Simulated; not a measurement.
# TaW5: one candidate of a structure search

The task: take a trial cell of TaW5 to zero force and stress.

Computed with an electronic-structure code (DFT PBE, scalar-relativistic, plane waves, PAW, unless a step's input says otherwise).

## Step 1: The structure to begin with

Symmetry: P4/mmm, No. 123, tetragonal system. The conventional cell has a = 3.254 Å, b = 3.254 Å, c = 9.763 Å, α = 90.00°, β = 90.00°, γ = 90.00°. Ta (site symmetry 4/mmm) is surrounded by 8 W at 2.82 Å. W (site symmetry 4mm) is surrounded by 4 W at 2.82 Å and 4 Ta at 2.82 Å. W (site symmetry 4mm) is surrounded by 8 W at 2.82 Å. W (site symmetry 4/mmm) has 8 W at 2.82 Å in its first shell of neighbours.

Coordinates:

```
CELL_PARAMETERS angstrom
3.25437 0.00000 0.00000
0.00000 3.25437 0.00000
0.00000 0.00000 9.76311
ATOMIC_POSITIONS crystal
Ta 0.00000 0.00000 0.00000
W 0.50000 0.50000 0.16667
W 0.00000 0.00000 0.33333
W 0.50000 0.50000 0.50000
W 0.00000 0.00000 0.66667
W 0.50000 0.50000 0.83333
```

The start is an ordering of an alloy on its end members' structure types: elements ordered on the sites of the Na type, Ta/W on Na (P4/mmm, No. 123).

## Step 2: Probe: one point on a coarse mesh

input.yaml reads:

```yaml
crystal:
  lattice:
    - [3.25436838, 0.0, 0.0]
    - [0.0, 3.25436838, 0.0]
    - [0.0, 0.0, 9.76310515]
  atoms:
    - { symbol: Ta, position: [0.0, 0.0, 0.0] }
    - { symbol: W, position: [0.5, 0.5, 0.16666667] }
    - { symbol: W, position: [0.0, 0.0, 0.33333333] }
    - { symbol: W, position: [0.5, 0.5, 0.5] }
    - { symbol: W, position: [0.0, 0.0, 0.66666667] }
    - { symbol: W, position: [0.5, 0.5, 0.83333333] }
basis:
  ecutwfc: 420
kpoints:
  mp_grid: { grid: [6, 6, 2] }
hamiltonian:
  xc: pbe
scf:
  occupations: { method: gaussian, width: 0.1 }
  lower_state_search: "off"
output:
  forces: true
  stress: true
  eigenvalues: true
```

Launch:

```sh
$ dft run input.yaml --threads 1 --pin off --max-ram 2560MiB --backend cpu --events-out ev --progress --plain --runs-dir out
```

Output (excerpt; [...] marks lines left out):

```text
Warning: RAYON_NUM_THREADS=1 ignored (pool sized by the plan → 1); use --threads N
[...]
Pseudopotentials: kind: paw
Pseudopotential: Ta, paw, valence charge 13, recommended cutoff 420 eV (normal), Ta.paw
Pseudopotential: W, paw, valence charge 14, recommended cutoff 420 eV (normal), W.paw
Functional definition: PBE
[...]
Crystal: 6 atoms, lattice volume = 103.400 Å³
Basis set: ecut = 420 eV, 2057 PW (Γ), exchange–correlation on 48×48×144 points (8 copies of the dense FFT grid, shifted against one another)
Bands: 50, of which v1, the nominal top of the filled ones, is band 42 counted from 1 (41 counted from 0)
Symmetry: 16 space group operations
Space group: P4/mmm (ITA 123), of the structure as read, at distance tolerance 4.7e-5 Å
[...]
SCF converged after 6 iterations
Free energy (F): -61856.500286 eV
[...]
E sigma→0 (E₀):  -61856.488502 eV
Entropy (-TS):   -0.023568 eV (-3.928 meV/atom)
Fermi energy:    20.199207 eV
[...]
--- Forces (eV/Å), atoms counted from 1 ---
  atom   1  Ta     0.00000000    -0.00000000     0.00000000
  atom   2  W      0.00000000     0.00000000     0.91088255
  atom   3  W      0.00000000     0.00000000     0.03118459
  atom   4  W      0.00000000     0.00000000     0.00000000
  atom   5  W      0.00000000     0.00000000    -0.03118459
  atom   6  W      0.00000000     0.00000000    -0.91088255
[...]
--- Stress (GPa, compression-positive) ---
      -13.009235       0.000000       0.000000
        0.000000     -13.009235       0.000000
        0.000000       0.000000     -12.639382
  P = ⅓ Tr σ = -12.8860 GPa (-128.860 kbar)
--- Band table (eV; the first three rows and the last of 20) ---
[...]
```

Wall time 8.1 s (1 thread of Intel Xeon at 2.50GHz (Skylake/Cascade Lake), shared host); peak memory 0.42 GiB.

Read-out: pressure -12.9 GPa, largest force 0.91 eV/Å, gap on this mesh none (metal). A cheap, loose relaxation comes first.

[end of part 1 of 3]
